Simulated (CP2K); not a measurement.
**C8H16 (trans-1,4-Dimethylcyclohexane) at AM1**

Aim: the energy difference between two shapes of C8H16 (trans-1,4-Dimethylcyclohexane) at AM1, from 2 runs. Input form: an ASE script.

The results are computed with CP2K 2026.2.

3 further runs of the same task are left out: 3 set aside as unsound or not needed.

## (1) The structure to begin with

C8H16 has 24 atoms, charge 0, and is taken as a singlet. As SMILES, `C[C@H]1CC[C@H](C)CC1`. The coordinates come from a GFN2-xTB relaxation. This is one conformer, not always the lowest.

Some bond lengths: C1–C2 1.526 Å, C2–C3 1.529 Å, C3–C4 1.526 Å, C4–C5 1.529 Å, C5–C6 1.526 Å, C5–C7 1.529 Å, C2–C8 1.529 Å, C7–C8 1.526 Å, C1–H9 1.088 Å, C1–H10 1.088 Å, C1–H11 1.088 Å, C2–H12 1.096 Å, C3–H13 1.093 Å, C3–H14 1.092 Å, C4–H15 1.093 Å, C4–H16 1.093 Å. Some angles: C1–C2–C3 111.0°, C1–C2–C8 111.0°, C3–C2–C8 109.4°, C2–C3–C4 111.1°, C3–C4–C5 111.1°, C4–C5–C6 111.0°, C4–C5–C7 109.4°, C6–C5–C7 111.0°, C5–C7–C8 111.0°, C2–C8–C7 111.1°.

## (2) Energy and gradient at AM1

Contents of molecule.xyz:

```xyz
24

C      2.309160     1.002950    -1.480170
C      0.936080     0.510010    -1.032740
C      1.013810    -0.923700    -0.507050
C     -0.356790    -1.417060    -0.053760
C     -0.935870    -0.509740     1.032200
C     -2.308260    -1.003100     1.481390
C     -1.014540     0.923680     0.506650
C      0.356000     1.416850     0.052790
H      2.244390     2.016670    -1.869650
H      2.712130     0.360370    -2.260020
H      3.004130     1.001890    -0.642710
H      0.260610     0.526440    -1.895990
H      1.708870    -0.958470     0.335590
H      1.403290    -1.582110    -1.286990
H     -1.037990    -1.431570    -0.908270
H     -0.274880    -2.438980     0.323820
H     -0.259470    -0.526230     1.894730
H     -2.243350    -2.018360     1.866540
H     -3.005840    -0.997800     0.646150
H     -2.708130    -0.363210     2.265070
H     -1.709790     0.958220    -0.335830
H     -1.404010     1.582310     1.286540
H      1.037150     1.432650     0.907280
H      0.273340     2.438290    -0.325580
```

Contents of run.py:

```python
import numpy as np
from ase.io import read
from ase.calculators.cp2k import CP2K

atoms = read("molecule.xyz")
atoms.set_cell([16.0, 14.9, 14.5])
atoms.center()
template = """
&FORCE_EVAL
  METHOD Quickstep
  &DFT
    ! Quickstep
    &QS
      METHOD AM1
      EPS_DEFAULT 1.0E-10
      &SE
        &COULOMB
          CUTOFF [angstrom] 50
          RC_RANGE [angstrom] 0
        &END COULOMB
        &EXCHANGE
          CUTOFF [angstrom] 50
          RC_RANGE [angstrom] 0
        &END EXCHANGE
      &END SE
    &END QS
    ! isolated system
    &POISSON
      PERIODIC NONE
      POISSON_SOLVER ANALYTIC
    &END POISSON
    ! self-consistent field
    &SCF
      SCF_GUESS ATOMIC
      EPS_SCF 1.0E-07
      MAX_SCF 80
      &DIAGONALIZATION
        ALGORITHM STANDARD
      &END DIAGONALIZATION
      &MIXING
        METHOD DIRECT_P_MIXING
        ALPHA 0.4
      &END MIXING
    &END SCF
    ! extra output
    &PRINT
      &MOMENTS
        PERIODIC F
        REFERENCE COM
        MAX_MOMENT 1
      &END MOMENTS
      &MO ON
        ENERGIES T
        OCCUPATION_NUMBERS T
        NDIGITS 6
        &EACH
          QS_SCF 0
        &END EACH
        ADD_LAST NUMERIC
      &END MO
      &HIRSHFELD OFF
      &END HIRSHFELD
    &END PRINT
  &END DFT
  &SUBSYS
  &END SUBSYS
&END FORCE_EVAL
"""
calc = CP2K(command="cp2k.psmp -s", label="gas", inp=template, basis_set=None, basis_set_file=None, potential_file=None, pseudo_potential=None, xc=None, cutoff=None, max_scf=None, charge=None, uks=False,
            force_eval_method=None, print_level="LOW", poisson_solver=None, stress_tensor=False)
atoms.calc = calc
e = atoms.get_potential_energy()
f = atoms.get_forces()
print(f"energy = {e:.6f} eV")
print("forces (eV/angstrom):")
for s, v in zip(atoms.get_chemical_symbols(), f):
    print(f"{s:2s} {v[0]:10.5f} {v[1]:10.5f} {v[2]:10.5f}")
```

Command:

```sh
$ OMP_NUM_THREADS=1 python run.py
```

The program printed:

```text
energy = -1246.177848 eV
forces (eV/angstrom):
C    -1.14363   -0.44068    0.50694
C     0.60400   -0.01816    0.75014
C    -0.99960    0.67508    0.01947
C     0.52454    1.02099    0.38411
C    -0.61075    0.00040   -0.74556
C     1.14264    0.44564   -0.50718
C     1.00547   -0.67345   -0.02492
C    -0.52646   -1.00996   -0.38125
H    -0.16281    1.00416   -0.36710
H     0.31586   -0.69399   -0.76759
H     0.65421   -0.01997    0.86588
H    -0.59465    0.02026   -0.78169
H     0.63646   -0.02938    0.78921
H     0.29773   -0.57891   -0.73959
H    -0.62636   -0.00478   -0.79663
H     0.11781   -0.89627    0.38541
H     0.59601   -0.01954    0.78109
H     0.16232   -1.00922    0.36400
H    -0.65581    0.02387   -0.86506
H    -0.31346    0.69084    0.77108
H    -0.63723    0.02925   -0.78945
H    -0.29511    0.57612    0.73731
H     0.62679    0.00450    0.79811
H    -0.11797    0.90320   -0.38675
```

gas.out:

```text
CP2K| version string:                                       CP2K version 2026.2
 CP2K| Input file name                                                   gas.inp

 GLOBAL| Basis set file name                                           BASIS_SET
 GLOBAL| Potential file name                                           POTENTIAL
 GLOBAL| Coordinate file name                                      __STD_INPUT__
 GLOBAL| Method name                                                        CP2K
 GLOBAL| Project name                                                        gas
 GLOBAL| Run type                                                   ENERGY_FORCE
 GLOBAL| FFT library                                                       FFTW3
 GLOBAL| Diagonalization library                                       ScaLAPACK
 GLOBAL| Global print level                                                  LOW
 GLOBAL| Total number of message passing processes                             1
 GLOBAL| Number of threads for this process                                    1
 GLOBAL| CPU model name                                                  UNKNOWN

 GENERATE|  Preliminary Number of Bonds generated:                             0
 GENERATE|  Achieved consistency in connectivity generation.

 *** WARNING in qs_kind_types.F:2264 :: Information provided in the input ***
 *** file regarding BASIS for KIND <C> will be ignored!                   ***

 *** WARNING in qs_kind_types.F:2264 :: Information provided in the input ***
 *** file regarding BASIS for KIND <H> will be ignored!                   ***

                                   2008 - 2015

 SEMIEMPIRICAL|                             Coulomb Integral cutoff/taper values
 SEMIEMPIRICAL| Cutoff [a.u.]                                             94.486
 SEMIEMPIRICAL| Taper  [a.u.]                                             94.486
 SEMIEMPIRICAL| Range  [a.u.]                                              0.000

 SEMIEMPIRICAL|                            Exchange Integral cutoff/taper values
 SEMIEMPIRICAL| Cutoff [a.u.]                                             94.486
 SEMIEMPIRICAL| Taper  [a.u.]                                             94.486
 SEMIEMPIRICAL| Range  [a.u.]                                              0.000

 TOTAL NUMBERS AND MAXIMUM NUMBERS

  Total number of            - Atomic kinds:                                   2
                             - Atoms:                                         24
                             - Shell sets:                                    32
                             - Shells:                                        32
                             - Primitive Cartesian functions:                192
                             - Cartesian basis functions:                     48
                             - Spherical basis functions:                     48

  Maximum angular momentum of the orbital basis functions:                     1

 SCF PARAMETERS         Density guess:                                    ATOMIC
                        --------------------------------------------------------
                        max_scf:                                              80
                        max_scf_history:                                       0
                        max_diis:                                              4
                        --------------------------------------------------------
                        eps_scf:                                        1.00E-07
                        eps_scf_history:                                0.00E+00
                        eps_diis:                                       1.00E-01
                        eps_eigval:                                     1.00E-05
                        --------------------------------------------------------
                        level_shift [a.u.]:                             0.000000
                        --------------------------------------------------------
                        Mixing method:                           DIRECT_P_MIXING
                        --------------------------------------------------------
                        No outer SCF

 Extrapolation method: initial_guess

 Number of electrons:                                                         48
 Number of occupied orbitals:                                                 24
 Number of molecular orbitals:                                                24

 Number of orbital functions:                                                 48
 Number of independent orbital functions:                                     48

 SCF WAVEFUNCTION OPTIMIZATION

  Step     Update method      Time    Convergence         Total energy    Change
  ------------------------------------------------------------------------------
     1 P_Mix/Diag. 0.40E+00    0.0     0.79050479       -30.3705595533 -3.04E+01
     2 P_Mix/Diag. 0.40E+00    0.0     0.47921135       -35.3735073993 -5.00E+00
     3 P_Mix/Diag. 0.40E+00    0.0     0.28932110       -39.1177137677 -3.74E+00
     4 P_Mix/Diag. 0.40E+00    0.0     0.17452832       -41.6344102400 -2.52E+00
     5 P_Mix/Diag. 0.40E+00    0.0     0.10527613       -43.2426719150 -1.61E+00
     6 P_Mix/Diag. 0.40E+00    0.0     0.06368661       -44.2434020518 -1.00E+00
     7 DIIS/Diag.  0.16E-02    0.0     0.04000161       -44.8569017614 -6.13E-01
     8 DIIS/Diag.  0.11E-03    0.0     0.00039649       -45.7961949577 -9.39E-01
     9 DIIS/Diag.  0.12E-03    0.0     0.00173811       -45.7961947112  2.47E-07
    10 DIIS/Diag.  0.65E-03    0.0     0.00171033       -45.7961786468  1.61E-05
    11 DIIS/Diag.  0.83E-04    0.0     0.00020463       -45.7961950131 -1.64E-05
    12 DIIS/Diag.  0.29E-05    0.0     0.00000691       -45.7961952518 -2.39E-07
    13 DIIS/Diag.  0.10E-05    0.0     0.00000377       -45.7961952520 -2.22E-10
    14 DIIS/Diag.  0.15E-06    0.0     0.00000026       -45.7961952520 -3.49E-11
    15 DIIS/Diag.  0.92E-07    0.0     0.00000028       -45.7961952520 -7.96E-13
    16 DIIS/Diag.  0.15E-07    0.0     0.00000007       -45.7961952520  0.00E+00

  *** SCF run converged in    16 steps ***

  Core-core repulsion energy [eV]:                           5499.50873466025223
  Core Hamiltonian energy [eV]:                             -1876.16115149572579
  Two-electron integral energy [eV]:                        -9739.05086267375555
  Electronic energy [eV]:                                   -6745.68658283260356

  Total energy [eV]:                                        -1246.17784817235088

  Atomic reference energy [eV]:                              1244.30281557186549
  Heat of formation [kcal/mol]:                               -43.23928239570105

 MO| EIGENVALUES AND OCCUPATION NUMBERS
 MO|
 MO|  Index      Eigenvalue [a.u.]        Eigenvalue [eV]             Occupation
 MO|      1              -1.457925             -39.672157               2.000000
 MO|      2              -1.274829             -34.689851               2.000000
 MO|      3              -1.162892             -31.643899               2.000000
 MO|      4              -1.086567             -29.566992               2.000000
 MO|      5              -0.931610             -25.350407               2.000000
 MO|      6              -0.866651             -23.582775               2.000000
 MO|      7              -0.792217             -21.557330               2.000000
 MO|      8              -0.750389             -20.419110               2.000000
 MO|      9              -0.595777             -16.211928               2.000000
 MO|     10              -0.564192             -15.352451               2.000000
 MO|     11              -0.555568             -15.117774               2.000000
 MO|     12              -0.553926             -15.073083               2.000000
 MO|     13              -0.542839             -14.771404               2.000000
 MO|     14              -0.503506             -13.701086               2.000000
 MO|     15              -0.486224             -13.230832               2.000000
 MO|     16              -0.479203             -13.039763               2.000000
 MO|     17              -0.464989             -12.652981               2.000000
 MO|     18              -0.464758             -12.646700               2.000000
 MO|     19              -0.445346             -12.118472               2.000000
 MO|     20              -0.434286             -11.817516               2.000000
 MO|     21              -0.421930             -11.481305               2.000000
 MO|     22              -0.413538             -11.252939               2.000000
 MO|     23              -0.404190             -10.998557               2.000000
 MO|     24              -0.397245             -10.809591               2.000000
 MO| Sum:                                                              48.000000
 MO| E(Fermi):           -0.397245 a.u.        -10.809591 eV

 SE_DIPOLE| Dipole type                                             non-periodic
 SE_DIPOLE| Moment [a.u.]          -0.00011654      -0.00010351       0.00000922
 SE_DIPOLE| Moment [Debye]         -0.00029622      -0.00026311       0.00002344
 SE_DIPOLE| Derivative [a.u.]       0.00000000       0.00000000       0.00000000

 ENERGY| Total FORCE_EVAL ( QS ) energy [hartree]            -45.796195252014087

 -------------------------------------------------------------------------------
 -                                                                             -
 -                                T I M I N G                                  -
 -                                                                             -
 -------------------------------------------------------------------------------
 SUBROUTINE                       CALLS  ASD         SELF TIME        TOTAL TIME
                                MAXIMUM       AVERAGE  MAXIMUM  AVERAGE  MAXIMUM
 CP2K                                 1  1.0    0.098    0.098    0.187    0.187
 qs_forces                            1  2.0    0.000    0.000    0.072    0.072
 qs_energies                          1  3.0    0.000    0.000    0.064    0.064
 scf_env_do_scf                       1  4.0    0.000    0.000    0.060    0.060
 scf_env_do_scf_inner_loop           16  5.0    0.001    0.001    0.059    0.059
 qs_scf_new_mos                      16  6.0    0.000    0.000    0.036    0.036
 rebuild_ks_matrix                   17  6.8    0.000    0.000    0.022    0.022
 build_se_fock_matrix                17  7.8    0.000    0.000    0.022    0.022
 qs_ks_update_qs_env                 16  6.0    0.000    0.000    0.019    0.019
 calculate_dm_sparse                 16  7.0    0.000    0.000    0.016    0.016
 cp_dbcsr_plus_fm_fm_t               16  8.0    0.000    0.000    0.016    0.016
 build_fock_matrix_coulomb           17  8.8    0.008    0.008    0.014    0.014
 dbcsr_multiply_generic              16  9.0    0.001    0.001    0.013    0.013
 read_input                           1  2.0    0.007    0.007    0.010    0.010
 eigensolver_simple                  16  7.0    0.001    0.001    0.008    0.008
 -------------------------------------------------------------------------------

 -------------------------------------------------------------------------------
```

It took 1.5 s on 1 thread of Arm Neoverse N1, shared host; peak memory 0.13 GiB.

(Part 1 of 2 ends here.)
